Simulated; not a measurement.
This script for vertical spin-state energies of CH₆OSi₂, SMILES CO[Si][SiH3] with the program through its Python package holds a mistake.

`run_spin.py`
```python
# -*- coding: utf-8 -*-
"""Gap between spin states of CH6OSi2 at one geometry."""

import logging
import sys

import dft as az

logging.basicConfig(stream=sys.stdout, format="%(levelname)s %(message)s")
logger = logging.getLogger("calc")
logger.setLevel(logging.INFO)

geometry_ang = [
    ("C", (-1.779, -0.4733, -0.3005)),
    ("O", (-0.9283, 0.1699, -1.2159)),
    ("Si", (0.0077, 1.3438, -0.3566)),
    ("Si", (1.8861, 0.3971, 0.3966)),
    ("H", (-2.492, 0.2433, 0.1671)),
    ("H", (-2.3823, -1.2239, -0.8511)),
    ("H", (-1.201, -1.0226, 0.4771)),
    ("H", (2.6648, -0.1153, -0.7406)),
    ("H", (2.6803, 1.3956, 1.1276)),
    ("H", (3.70927, -1.71674, 3.11461)),
]
molecule = az.Crystal.molecule()
for symbol, xyz in geometry_ang:
    molecule = molecule.atom(symbol, xyz)

model = (
    molecule.calculation()
    .basis(gaussian="cc-pVTZ")
    .functional("b3lyp")
)
found = {}
for unpaired in [0, 2, 4]:
    data = model.spin("collinear", total=unpaired).run(threads=1, backend="cpu").report
    s = unpaired / 2
    found[unpaired] = data["free_energy_ev"]
    logger.info(f"2S+1 = {unpaired + 1}: E = {found[unpaired]:.5f} eV, <S^2> = {abs(data['mean_field']['state']['spin_squared']):.3f} (pure state {s * (s + 1):.2f})")
lowest = min(found, key=found.get)
for unpaired, e in found.items():
    logger.info(f"multiplicity {unpaired + 1}: {96.485332 * (e - found[lowest]):.1f} kJ/mol above the lowest")
```

```console
$ python run_spin.py
INFO 2S+1 = 1: E = -18935.23445 eV, <S^2> = 1.030 (pure state 0.00)
INFO 2S+1 = 3: E = -18935.20591 eV, <S^2> = 2.034 (pure state 2.00)
INFO 2S+1 = 5: E = -18933.49055 eV, <S^2> = 6.005 (pure state 6.00)
INFO multiplicity 1: 0.0 kJ/mol above the lowest
INFO multiplicity 3: 2.8 kJ/mol above the lowest
INFO multiplicity 5: 168.3 kJ/mol above the lowest
```

No error stopped it. What is wrong with the input all the same?

The fault: one atom is pulled far from the rest. The correction:

```diff
--- before
+++ after
@@ -22,3 +22,3 @@
     ("H", (2.6803, 1.3956, 1.1276)),
-    ("H", (3.70927, -1.71674, 3.11461)),
+    ("H", (1.5438, -0.7145, 1.2963)),
 ]
```

The mended script runs so:

```console
$ python run_spin.py
INFO 2S+1 = 1: E = -18938.37472 eV, <S^2> = 0.226 (pure state 0.00)
INFO 2S+1 = 3: E = -18937.83207 eV, <S^2> = 2.004 (pure state 2.00)
INFO 2S+1 = 5: E = -18931.56193 eV, <S^2> = 6.005 (pure state 6.00)
INFO multiplicity 1: 0.0 kJ/mol above the lowest
INFO multiplicity 3: 52.4 kJ/mol above the lowest
INFO multiplicity 5: 657.3 kJ/mol above the lowest
```

Notes:
- Total energies depend on the basis set; only differences at equal settings carry meaning.
- The geometry is a force-field or estimated start, not a minimum of this method, and the basis set is short of its limit. All parts are taken at fixed geometry, without zero-point energy.
- The expectation value of S² is noticeably off S(S+1) in at least one run, so that state is spin-contaminated.
- b3lyp holds the VWN-RPA fit, as in Gaussian; the form of ORCA and Turbomole is b3lyp5.
- Finished in 67 s on 1 thread of Arm Neoverse V2 (shared host), peak memory 0.86 GiB.

(A comment or docstring line of the script was reworded after the run, the code is as it ran; lines on the test bed's own set-up are left out of the output.)
